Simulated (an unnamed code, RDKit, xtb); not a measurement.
# C3H10O2Si2: which of the isomers drawn lies lowest?, part 2 of 2

Which of a sample of isomers of C3H10O2Si2 is the most stable in the gas at 298.15 K, and what are its properties? The sample is small against all isomers, and the most stable one of this formula need not be in it.

xtb, the unnamed code and PySCF; isolated molecules. The steps go on from the part before.

### Step 10. c369a at MP2/def2-TZVPP

input.yaml

```yaml
crystal:
  periodic: [false, false, false]
  atoms:
    - {symbol: C, position_ang: [-1.839566, 1.219339, -0.050231]}
    - {symbol: C, position_ang: [1.293053, 1.123592, -0.169308]}
    - {symbol: C, position_ang: [2.496452, 0.365592, 0.414467]}
    - {symbol: O, position_ang: [2.232568, -1.025422, 0.541647]}
    - {symbol: O, position_ang: [-0.213323, -0.578344, 1.557788]}
    - {symbol: Si, position_ang: [-0.257252, 0.975187, 0.913543]}
    - {symbol: Si, position_ang: [1.078551, -1.627328, 1.582638]}
    - {symbol: H, position_ang: [-1.902626, 0.502151, -0.884289]}
    - {symbol: H, position_ang: [-2.718855, 1.071099, 0.596708]}
    - {symbol: H, position_ang: [-1.890650, 2.239117, -0.466449]}
    - {symbol: H, position_ang: [-0.181785, 1.950328, 2.042942]}
    - {symbol: H, position_ang: [1.070494, 0.712045, -1.169569]}
    - {symbol: H, position_ang: [1.555104, 2.186586, -0.313047]}
    - {symbol: H, position_ang: [3.375276, 0.467540, -0.242468]}
    - {symbol: H, position_ang: [2.781752, 0.798087, 1.395333]}
    - {symbol: H, position_ang: [1.600545, -1.706258, 2.975845]}
    - {symbol: H, position_ang: [0.690378, -2.966332, 1.080948]}
basis:
  gaussian: {orbitals: def2-TZVPP}
correlation: {method: mp2, frozen_orbitals: {H: 0, O: 1, Si: 5, C: 1}}
```

Launch:

```
$ dft run input.yaml --threads 4 --pin off --max-ram 7830MiB --events-out events.jsonl --progress --plain --runs-dir runs
```

What it wrote:

```text
Warning: RAYON_NUM_THREADS=4 ignored (pool sized by the plan → 4); use --threads N
Functional definition: HF
  name "HF"
  exchange = exact_x
  correlation = 0
2215 factors; integrals over basis functions are off by at most 1.2e-3 eV
mean field evaluation 1: about -23049.6776 eV, gradient 5.4e1 eV
mean field evaluation 2: about -23050.1066 eV, gradient 5.4e1 eV
mean field evaluation 4: about -23056.5129 eV, gradient 5.8e0 eV
mean field evaluation 8: about -23056.6264 eV, gradient 2.9e-1 eV
mean field evaluation 16: about -23056.6271 eV, gradient 2.6e-6 eV
mean field -23056.62707067 eV, -847.3154165040 hartree, gradient 2.6e-6 eV, S^2 0.000000; 0 other end points of the search recorded, 0 dependent functions left out
15 core orbitals not correlated: weight in the atoms' cores, before any rotation towards them, 1.000 or more for the frozen orbitals, at most 0.000 for the correlated occupied ones
reference -23056.62707067 eV, -847.3154165040 hartree; 21, 21 occupied and 343, 343 virtual orbitals, 2215 factors
second order -33.30833785 eV of doubles, -0.00000000 eV of singles
Total energy: -23089.93540852 eV, -848.5394753426 hartree
```

It took 12 s on 4 threads of Arm Neoverse V1, shared host; peak memory 1.5 GiB.

### Step 11. c341a at CCSD(T)/def2-SVP

input.yaml

```yaml
crystal:
  periodic: [false, false, false]
  atoms:
    - {symbol: C, position_ang: [2.470453, 0.399983, 0.736405]}
    - {symbol: C, position_ang: [0.084595, 0.508923, 0.581915]}
    - {symbol: C, position_ang: [-0.115113, 0.017527, -0.876150]}
    - {symbol: O, position_ang: [1.229983, -0.082744, 1.186927]}
    - {symbol: O, position_ang: [-1.596908, -1.661788, 0.704421]}
    - {symbol: Si, position_ang: [-0.739143, -1.776566, -0.742266]}
    - {symbol: Si, position_ang: [-1.392067, -0.230190, 1.563234]}
    - {symbol: H, position_ang: [2.663439, 0.163179, -0.327231]}
    - {symbol: H, position_ang: [2.547843, 1.498396, 0.863178]}
    - {symbol: H, position_ang: [3.251669, -0.081039, 1.342671]}
    - {symbol: H, position_ang: [0.159606, 1.614776, 0.619228]}
    - {symbol: H, position_ang: [0.793207, 0.149708, -1.485828]}
    - {symbol: H, position_ang: [-0.905418, 0.619700, -1.358958]}
    - {symbol: H, position_ang: [0.345158, -2.791152, -0.641536]}
    - {symbol: H, position_ang: [-1.654286, -2.157343, -1.853756]}
    - {symbol: H, position_ang: [-1.075135, -0.489661, 2.989689]}
    - {symbol: H, position_ang: [-2.616262, 0.617294, 1.456996]}
basis:
  gaussian: {orbitals: def2-SVP}
correlation: {method: ccsd_t, frozen_orbitals: {H: 0, O: 1, Si: 5, C: 1}}
```

Launch:

```
$ dft run input.yaml --threads 4 --pin off --max-ram 7830MiB --events-out events.jsonl --progress --plain --runs-dir runs
```

What it wrote, cut to the lines that bear on the results:

```text
Warning: RAYON_NUM_THREADS=4 ignored (pool sized by the plan → 4); use --threads N
[... 2 set-up lines as earlier in the session ...]
[...]
1545 factors; integrals over basis functions are off by at most 1.2e-3 eV
[...]
mean field -23039.66233148 eV, -846.6919738377 hartree, gradient 8.9e-7 eV, S^2 0.000000; 0 other end points of the search recorded, 0 dependent functions left out
15 core orbitals not correlated: weight in the atoms' cores, before any rotation towards them, 1.000 or more for the frozen orbitals, at most 0.000 for the correlated occupied ones
reference -23039.66233148 eV, -846.6919738377 hartree; 21, 21 occupied and 120, 120 virtual orbitals, 1545 factors
second order -26.63592113 eV of doubles, -0.00000000 eV of singles
cycle   1  -27.71258711 eV  change    -1.1e0 eV  update   1.2e-1
[...]
cycle   9  -28.65188162 eV  change   -1.2e-5 eV  update   2.0e-5
perturbative correction -0.82239666 eV, -0.0302225197 hartree
Total energy: -23069.13660976 eV, -847.7751335861 hartree
```

Run time: 40 s. Hardware: 4 threads of Arm Neoverse V1, shared host; peak memory 1.5 GiB.

### Step 12. Free energies and the winner

Energies in kcal/mol from c369a; G adds the thermal terms to the CCSD(T)/def2-SVP + MP2/def2-TZVPP - MP2/def2-SVP energy. The columns left of the relaxed level are at the tight-binding geometries.

```tsv
label	SMILES	spin	GFN2-xTB	HF/STO-3G	r2SCAN-D4/def2-SVP	B3LYP-D3(BJ)/def2-SVP	HF/def2-SVP	MP2/def2-SVP	CCSD(T)/def2-SVP + MP2/def2-TZVPP - MP2/def2-SVP	G	share at equilibrium	T1
c369a	C[Si@@H]1CCO[SiH2]O1	singlet	0.0	0.0	0.0	0.0	0.0	0.0	0.0	0.0	100.0 %	0.011
c341a	CO[C@H]1C[SiH2]O[SiH2]1	singlet	43.2	30.9	51.0	50.4	54.3	52.2	55.0	53.3	< 0.1 %	0.011
```

Lowest found: c369a, `C[Si@@H]1CCO[SiH2]O1`, a singlet. Some bond lengths: C2–C3 1.537 Å, C3–O4 1.422 Å, C1–Si6 1.869 Å, C2–Si6 1.897 Å, O5–Si6 1.682 Å, O4–Si7 1.667 Å, O5–Si7 1.664 Å, C1–H8 1.102 Å, C1–H9 1.102 Å, C1–H10 1.103 Å, Si6–H11 1.494 Å, C2–H12 1.104 Å, C2–H13 1.104 Å, C3–H14 1.102 Å, C3–H15 1.109 Å, Si7–H16 1.490 Å. Some angles: C2–C3–O4 111.8°, C3–C2–Si6 112.6°, C3–O4–Si7 122.5°, C1–Si6–C2 112.8°, C1–Si6–O5 109.9°, C2–Si6–O5 105.6°, Si6–O5–Si7 127.4°, O4–Si7–O5 107.5°, C2–C3–H14 110.6°, C2–C3–H15 110.2°.

```xyz
17

C    -1.8396    1.2193   -0.0502
C     1.2931    1.1236   -0.1693
C     2.4965    0.3656    0.4145
O     2.2326   -1.0254    0.5416
O    -0.2133   -0.5783    1.5578
Si   -0.2573    0.9752    0.9135
Si    1.0786   -1.6273    1.5826
H    -1.9026    0.5022   -0.8843
H    -2.7189    1.0711    0.5967
H    -1.8906    2.2391   -0.4664
H    -0.1818    1.9503    2.0429
H     1.0705    0.7120   -1.1696
H     1.5551    2.1866   -0.3130
H     3.3753    0.4675   -0.2425
H     2.7818    0.7981    1.3953
H     1.6005   -1.7063    2.9758
H     0.6904   -2.9663    1.0809
```

### Step 13. Results

What follows sums up all 2 parts.

```
                                 quantity                                                                    value
                   lowest structure found                                            C[Si@@H]1CCO[SiH2]O1, singlet
                            next finalist              CO[C@H]1C[SiH2]O[SiH2]1, singlet, 53.3 kcal/mol higher in G
share at equilibrium, among the finalists                                                                  100.0 %
                                   funnel  46 starts, 44 minima at GFN2-xTB, 6 screening runs, 3 relaxed, 2 ranked
```

**Reading.** `C[Si@@H]1CCO[SiH2]O1` comes out lowest. The margin of 53.3 kcal/mol over the next finalist is beyond the usual error of the last level; it says nothing of structures that weren't ranked. GFN2-xTB, HF/STO-3G, r2SCAN-D4/def2-SVP, B3LYP-D3(BJ)/def2-SVP, HF/def2-SVP and MP2/def2-SVP already put its bonding pattern lowest among the structures in one piece. Lowest found is not proven lowest: the search is finite, and each finalist counts with one conformer. Only 14 drawn patterns were tried, so whole families of isomers are missing, and the result ranks this sample alone.
